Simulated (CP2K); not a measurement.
# singlet CH2NOSi− at 3 levels

We compute a comparison of 3 runs (BLYP-D3(BJ)/DZVP-MOLOPT-SR-GTH, PBE/DZVP-MOLOPT-SR-GTH, PBE/TZV2P-MOLOPT-PBE-GTH) of singlet CH2NOSi−. 

Program for the calculation: CP2K 2026.2.

**1. The structure to begin with**

CH2NOSi−: 6 atoms, total charge -1, spin state singlet. SMILES of the parent species: `O=C=N[SiH2]`. Geometry: relaxed at PBE0-D4/def2-TZVP. This is one conformer, not always the lowest. That shape belongs to the parent species and isn't relaxed for this state.

Bond lengths: O1–C2 1.164 Å, C2–N3 1.195 Å, N3–Si4 1.706 Å, Si4–H5 1.486 Å, Si4–H6 1.486 Å. Angles: O1–C2–N3 178.3°, C2–N3–Si4 162.2°, N3–Si4–H5 108.6°, N3–Si4–H6 108.6°, H5–Si4–H6 111.4°.

**2. The energy at BLYP-D3(BJ)/DZVP-MOLOPT-SR-GTH (core potential) (run 1)**

Input file qs.inp:

```
&GLOBAL
  PROJECT qs
  RUN_TYPE ENERGY
  PRINT_LEVEL MEDIUM
&END GLOBAL

&FORCE_EVAL
  METHOD Quickstep
  &DFT
    BASIS_SET_FILE_NAME BASIS_MOLOPT
    POTENTIAL_FILE_NAME GTH_POTENTIALS
    CHARGE -1
    MULTIPLICITY 1
    &QS
      METHOD GPW
      EPS_DEFAULT 1.0E-10
    &END QS
    &MGRID
      CUTOFF 400
      REL_CUTOFF 50
      NGRIDS 4
    &END MGRID
    &POISSON
      PERIODIC NONE
      POISSON_SOLVER WAVELET
    &END POISSON
    &SCF
      SCF_GUESS ATOMIC
      EPS_SCF 1.0E-06
      MAX_SCF 30
      &OT ON
        MINIMIZER DIIS
        PRECONDITIONER FULL_ALL
      &END OT
      &OUTER_SCF
        EPS_SCF 1.0E-06
        MAX_SCF 5
      &END OUTER_SCF
    &END SCF
    # exchange and correlation
    &XC
      &XC_FUNCTIONAL BLYP
      &END XC_FUNCTIONAL
      &VDW_POTENTIAL
        POTENTIAL_TYPE PAIR_POTENTIAL
        &PAIR_POTENTIAL
          TYPE DFTD3(BJ)
          PARAMETER_FILE_NAME dftd3.dat
          REFERENCE_FUNCTIONAL BLYP
          R_CUTOFF 15
        &END PAIR_POTENTIAL
      &END VDW_POTENTIAL
    &END XC
    &PRINT
      &MOMENTS
        PERIODIC F
        REFERENCE COM
        MAX_MOMENT 1
      &END MOMENTS
      &MO_CUBES
        NLUMO 3
        NHOMO -1
        WRITE_CUBE F
      &END MO_CUBES
      &HIRSHFELD OFF
      &END HIRSHFELD
    &END PRINT
  &END DFT
  # structure
  &SUBSYS
    # vacuum box
    &CELL
      ABC [angstrom] 13.6 13.6 13.6
      PERIODIC NONE
    &END CELL
    &COORD
      O      1.089700    -2.025700     1.610400
      C      0.648500    -1.177800     0.945400
      N      0.216300    -0.284900     0.279200
      Si    -0.683300     0.591600    -0.875300
      H      0.261300     1.214200    -1.839100
      H     -1.490500     1.618700    -0.166800
    &END COORD
    &TOPOLOGY
      &CENTER_COORDINATES
      &END CENTER_COORDINATES
    &END TOPOLOGY
    &KIND O
      BASIS_SET DZVP-MOLOPT-SR-GTH-q6
      POTENTIAL GTH-BLYP-q6
    &END KIND
    &KIND C
      BASIS_SET DZVP-MOLOPT-SR-GTH-q4
      POTENTIAL GTH-BLYP-q4
    &END KIND
    &KIND N
      BASIS_SET DZVP-MOLOPT-SR-GTH-q5
      POTENTIAL GTH-BLYP-q5
    &END KIND
    &KIND Si
      BASIS_SET DZVP-MOLOPT-SR-GTH-q4
      POTENTIAL GTH-BLYP-q4
    &END KIND
    &KIND H
      BASIS_SET DZVP-MOLOPT-SR-GTH-q1
      POTENTIAL GTH-BLYP-q1
    &END KIND
  &END SUBSYS
&END FORCE_EVAL
```

Started as:

```
$ OMP_NUM_THREADS=1 cp2k.psmp -i qs.inp > qs.out 2>&1
```

What it wrote:

```text
CP2K| version string:                                       CP2K version 2026.2
[...]
 GLOBAL| Method name                                                        CP2K
[...]
 GLOBAL| Run type                                                         ENERGY
[...]
 DFT| Spin restricted Kohn-Sham (RKS) calculation                            RKS
 DFT| Multiplicity                                                             1
[...]
 DFT| Charge                                                                  -1
[...]
 FUNCTIONAL| BECKE88:
 FUNCTIONAL| LYP:
[...]
 QS| Method:                                                                 GPW
[...]
 QS| Density cutoff [a.u.]:                                                200.0
[...]
 QS| Relative density cutoff [a.u.]:                                        25.0
[...]
                             - Atoms:                                          6
[...]
                             - Spherical basis functions:                     62
[...]
 Number of electrons:                                                         22
[...]
     1 OT DIIS     0.15E+00    5.7     0.17505921       -34.7741377504 -3.48E+01
[...]
  *** SCF run converged in    30 steps ***
[...]
  Overlap energy of the core charge distribution:               0.00000408270009
  Self energy of the core charge distribution:                -93.08100208672788
  Core Hamiltonian energy:                                     26.99683379961753
  Hartree energy:                                              39.24192901846372
  Exchange-correlation energy:                                 -9.83143977567003
  Dispersion energy:                                           -0.00908930368056
  Total energy:                                               -36.68276426529713
[...]
 ENERGY| Total FORCE_EVAL ( QS ) energy [hartree]            -36.682764265297131
[...]
```

Run time: 2.5 min. Hardware: 1 thread of Arm Neoverse V1, shared host; peak memory 1.9 GiB.

**3. A single-point energy at PBE/DZVP-MOLOPT-SR-GTH (core potential) (run 2)**

Input file job.inp:

```
&GLOBAL
  PROJECT job
  RUN_TYPE ENERGY
  PRINT_LEVEL MEDIUM
&END GLOBAL

&FORCE_EVAL
  METHOD QUICKSTEP
  &DFT
    BASIS_SET_FILE_NAME BASIS_MOLOPT
    POTENTIAL_FILE_NAME GTH_POTENTIALS
    CHARGE -1
    MULTIPLICITY 1
    &QS
      METHOD GPW
      EPS_DEFAULT 1.0E-10
    &END QS
    &MGRID
      CUTOFF 400
      REL_CUTOFF 50
      NGRIDS 4
    &END MGRID
    &POISSON
      PERIODIC NONE
      POISSON_SOLVER WAVELET
    &END POISSON
    &SCF
      SCF_GUESS ATOMIC
      EPS_SCF 1.0E-06
      MAX_SCF 100
      ADDED_MOS 10
      &DIAGONALIZATION
        ALGORITHM STANDARD
      &END DIAGONALIZATION
      &MIXING
        METHOD PULAY_MIXING
        ALPHA 0.4
        NBUFFER 8
      &END MIXING
    &END SCF
    &XC
      &XC_FUNCTIONAL PBE
      &END XC_FUNCTIONAL
    &END XC
    &PRINT
      &MOMENTS
        PERIODIC F
        REFERENCE COM
        MAX_MOMENT 1
      &END MOMENTS
      &MO ON
        ENERGIES T
        OCCUPATION_NUMBERS T
        NDIGITS 6
        &EACH
          QS_SCF 0
        &END EACH
        ADD_LAST NUMERIC
      &END MO
      &HIRSHFELD OFF
      &END HIRSHFELD
    &END PRINT
  &END DFT
  &SUBSYS
    &CELL
      ABC [angstrom] 13.6 13.6 13.6
      PERIODIC NONE
    &END CELL
    &COORD
      O      8.090100     4.977800     8.524750
      C      7.648900     5.825700     7.859750
      N      7.216700     6.718600     7.193550
      Si     6.317100     7.595100     6.039050
      H      7.261700     8.217700     5.075250
      H      5.509900     8.622200     6.747550
    &END COORD
    &KIND O
      BASIS_SET DZVP-MOLOPT-SR-GTH-q6
      POTENTIAL GTH-PBE-q6
    &END KIND
    &KIND C
      BASIS_SET DZVP-MOLOPT-SR-GTH-q4
      POTENTIAL GTH-PBE-q4
    &END KIND
    &KIND N
      BASIS_SET DZVP-MOLOPT-SR-GTH-q5
      POTENTIAL GTH-PBE-q5
    &END KIND
    &KIND Si
      BASIS_SET DZVP-MOLOPT-SR-GTH-q4
      POTENTIAL GTH-PBE-q4
    &END KIND
    &KIND H
      BASIS_SET DZVP-MOLOPT-SR-GTH-q1
      POTENTIAL GTH-PBE-q1
    &END KIND
  &END SUBSYS
&END FORCE_EVAL
```

Started as:

```
$ OMP_NUM_THREADS=1 cp2k.psmp -i job.inp > job.out 2>&1
```

What it wrote:

```text
CP2K| version string:                                       CP2K version 2026.2
[...]
 GLOBAL| Method name                                                        CP2K
[...]
 GLOBAL| Run type                                                         ENERGY
[...]
 DFT| Spin restricted Kohn-Sham (RKS) calculation                            RKS
 DFT| Multiplicity                                                             1
[...]
 DFT| Charge                                                                  -1
[...]
 FUNCTIONAL| PBE:
 QS| Method:                                                                 GPW
[...]
 QS| Density cutoff [a.u.]:                                                200.0
[...]
 QS| Relative density cutoff [a.u.]:                                        25.0
[...]
                             - Atoms:                                          6
[...]
                             - Spherical basis functions:                     62
[...]
 Number of electrons:                                                         22
[...]
     1 NoMix/Diag. 0.40E+00    5.9     1.21339881       -36.6307969269 -3.66E+01
[...]
    19 Pulay/Diag. 0.40E+00    5.7     0.00000047       -36.7494077617  1.53E-06
  *** SCF run converged in    19 steps ***
[...]
  Overlap energy of the core charge distribution:               0.00000433346340
  Self energy of the core charge distribution:                -92.79077419138929
  Core Hamiltonian energy:                                     26.87551166415361
  Hartree energy:                                              39.06466304724243
  Exchange-correlation energy:                                 -9.89881261520892
  Total energy:                                               -36.74940776173877
[...]
 ENERGY| Total FORCE_EVAL ( QS ) energy [hartree]            -36.749407761738766
[...]
```

It took 1.9 min on 1 thread of Arm Neoverse V1, shared host; peak memory 3.5 GiB.

**4. The energy at PBE/TZV2P-MOLOPT-PBE-GTH (core potential) (run 3)**

Input file molecule.xyz:

```xyz
6

O      1.089700    -2.025700     1.610400
C      0.648500    -1.177800     0.945400
N      0.216300    -0.284900     0.279200
Si    -0.683300     0.591600    -0.875300
H      0.261300     1.214200    -1.839100
H     -1.490500     1.618700    -0.166800
```

Input file job.inp:

```
&GLOBAL
    PROJECT_NAME job
    RUN_TYPE ENERGY
    PRINT_LEVEL MEDIUM
&END GLOBAL

&FORCE_EVAL
    METHOD QS
    &DFT
        BASIS_SET_FILE_NAME BASIS_MOLOPT_UZH
        POTENTIAL_FILE_NAME POTENTIAL_UZH
        CHARGE -1
        MULTIPLICITY 1
        &QS
            METHOD GPW
            EPS_DEFAULT 1.0E-10
        &END QS
        &MGRID
            CUTOFF 400
            REL_CUTOFF 50
            NGRIDS 4
        &END MGRID
        &POISSON
            PERIODIC NONE
            POISSON_SOLVER WAVELET
        &END POISSON
        &SCF
            SCF_GUESS ATOMIC
            EPS_SCF 1.0E-06
            MAX_SCF 150
            ADDED_MOS 5
            &DIAGONALIZATION
                ALGORITHM STANDARD
            &END DIAGONALIZATION
            &MIXING
                METHOD BROYDEN_MIXING
                ALPHA 0.3
                NBUFFER 8
            &END MIXING
        &END SCF
        &XC
            &XC_FUNCTIONAL PBE
            &END XC_FUNCTIONAL
        &END XC
        &PRINT
            &MOMENTS
                PERIODIC F
                REFERENCE COM
                MAX_MOMENT 1
            &END MOMENTS
            &MO ON
                ENERGIES T
                OCCUPATION_NUMBERS T
                NDIGITS 6
                &EACH
                    QS_SCF 0
                &END EACH
                ADD_LAST NUMERIC
            &END MO
            &HIRSHFELD OFF
            &END HIRSHFELD
        &END PRINT
    &END DFT
    &SUBSYS
        &CELL
            ABC [angstrom] 13.6 13.6 13.6
            PERIODIC NONE
        &END CELL
        &TOPOLOGY
            COORD_FILE_NAME molecule.xyz
            COORD_FILE_FORMAT XYZ
            &CENTER_COORDINATES
            &END CENTER_COORDINATES
        &END TOPOLOGY
        &KIND O
            BASIS_SET TZV2P-MOLOPT-PBE-GTH-q6
            POTENTIAL GTH-PBE-q6
        &END KIND
        &KIND C
            BASIS_SET TZV2P-MOLOPT-PBE-GTH-q4
            POTENTIAL GTH-PBE-q4
        &END KIND
        &KIND N
            BASIS_SET TZV2P-MOLOPT-PBE-GTH-q5
            POTENTIAL GTH-PBE-q5
        &END KIND
        &KIND Si
            BASIS_SET TZV2P-MOLOPT-PBE-GTH-q4
            POTENTIAL GTH-PBE-q4
        &END KIND
        &KIND H
            BASIS_SET TZV2P-MOLOPT-PBE-GTH-q1
            POTENTIAL GTH-PBE-q1
        &END KIND
    &END SUBSYS
&END FORCE_EVAL
```

Started as:

```
$ OMP_NUM_THREADS=1 cp2k.psmp -i job.inp > job.out 2>&1
```

What it wrote:

```text
CP2K| version string:                                       CP2K version 2026.2
[...]
 GLOBAL| Method name                                                        CP2K
[...]
 GLOBAL| Run type                                                         ENERGY
[...]
 DFT| Spin restricted Kohn-Sham (RKS) calculation                            RKS
 DFT| Multiplicity                                                             1
[...]
 DFT| Charge                                                                  -1
[...]
 FUNCTIONAL| PBE:
 QS| Method:                                                                 GPW
[...]
 QS| Density cutoff [a.u.]:                                                200.0
[...]
 QS| Relative density cutoff [a.u.]:                                        25.0
[...]
                             - Atoms:                                          6
[...]
                             - Spherical basis functions:                    144
[...]
 Number of electrons:                                                         22
[...]
     1 NoMix/Diag. 0.30E+00    6.4     1.02471059       -36.8150512791 -3.68E+01
[...]
    26 Broy./Diag. 0.30E+00    6.4     0.00000057       -36.7657347245 -4.16E-07
  *** SCF run converged in    26 steps ***
[...]
  Overlap energy of the core charge distribution:               0.00000435027764
  Self energy of the core charge distribution:                -92.79189945688505
  Core Hamiltonian energy:                                     26.79277123631821
  Hartree energy:                                              39.10439674283642
  Exchange-correlation energy:                                 -9.87100759705979
  Total energy:                                               -36.76573472451256
[...]
 ENERGY| Total FORCE_EVAL ( QS ) energy [hartree]            -36.765734724512562
[...]
```

Wall time 2.7 min (1 thread of Arm Neoverse V1, shared host); peak memory 3.7 GiB.

**5. Overview of the runs**

```tsv
run	level	core potential	iteration cap	energy (Eh)	HOMO energy (eV)	LUMO energy (eV)	HOMO–LUMO gap (eV)	wall time
1	BLYP-D3(BJ)/DZVP-MOLOPT-SR-GTH (core potential)	GTH-BLYP	30	-36.682764	2.42	5.75	3.34	2.5 min
2	PBE/DZVP-MOLOPT-SR-GTH (core potential)	GTH-PBE	100	-36.749408	2.19	5.52	3.32	1.9 min
3	PBE/TZV2P-MOLOPT-PBE-GTH (core potential)	GTH-PBE	150	-36.765735	1.78	4.36	2.58	2.7 min
```

**6. Summary of results**

```
                                                    quantity         value
                                         run 3: total energy  -36.76573 Eh
                                          run 3: HOMO energy       1.78 eV
                                          run 3: LUMO energy       4.36 eV
run 3: HOMO–LUMO gap (to an unbound level, set by the basis)       2.58 eV
```

**Reading.** The HOMO–LUMO gap runs from 2.58 eV (PBE/TZV2P-MOLOPT-PBE-GTH) to 3.34 eV (BLYP-D3(BJ)/DZVP-MOLOPT-SR-GTH). The two ends differ in method and basis. The empty levels of an anion lie above zero and hang on the basis. Totals of different functionals can't be ranked against each other. In all runs the HOMO lies above zero, from self-interaction, a short basis or an electron that isn't bound. All runs together took 7.1 min, the longest 2.7 min.
